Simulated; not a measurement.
# CuI: stiffness from strained cells

Method: DFT PBEsol, frozen-core PAW and all-electron LAPW, scalar-relativistic unless said.

### Step 1. The system as given

The structure is cubic, space group F-43m (No. 216). The conventional cell has a = 6.063 Å, b = 6.063 Å, c = 6.063 Å, α = 90.00°, β = 90.00°, γ = 90.00°. Cu (site symmetry -43m) is surrounded by 4 I at 2.63 Å. I (site symmetry -43m) is surrounded by 4 Cu at 2.63 Å.

Coordinates:

```
CELL_PARAMETERS angstrom
0.00000 3.03150 3.03150
3.03150 0.00000 3.03150
3.03150 3.03150 0.00000
ATOMIC_POSITIONS crystal
Cu 0.75000 0.75000 0.75000
I 0.00000 0.00000 0.00000
```

Cartesian axes are those of the input's lattice vectors. The structure comes from a database and needn't be the usual phase.

### Step 2. Cell and atoms relaxed, PAW

input.yaml

```yaml
crystal:
  lattice:
    - [0.0, 3.0315, 3.0315]
    - [3.0315, 0.0, 3.0315]
    - [3.0315, 3.0315, 0.0]
  atoms:
    - { symbol: Cu, position: [0.75, 0.75, 0.75] }
    - { symbol: I, position: [0.0, 0.0, 0.0] }
kpoints:
  mp_grid: { grid: [12, 12, 12] }
scf:
  occupations: { method: fermi_dirac, width: 0.08 }
hamiltonian:
  xc: pbesol
  pseudopotentials: { kind: paw }
relax:
  f_tol: 0.002
  max_steps: 80
  cell: {}
output:
  forces: true
  stress: true
```

On the command line:

```
$ dft run input.yaml --threads 1 --pin off --max-ram 2560MiB --backend cpu --events-out ev --progress --plain --runs-dir out
```

**Question.** How long does this run take on 1 thread of Arm Neoverse V1, shared host, and how much memory does it need?

About 22 s, with a peak of 0.4 GiB.
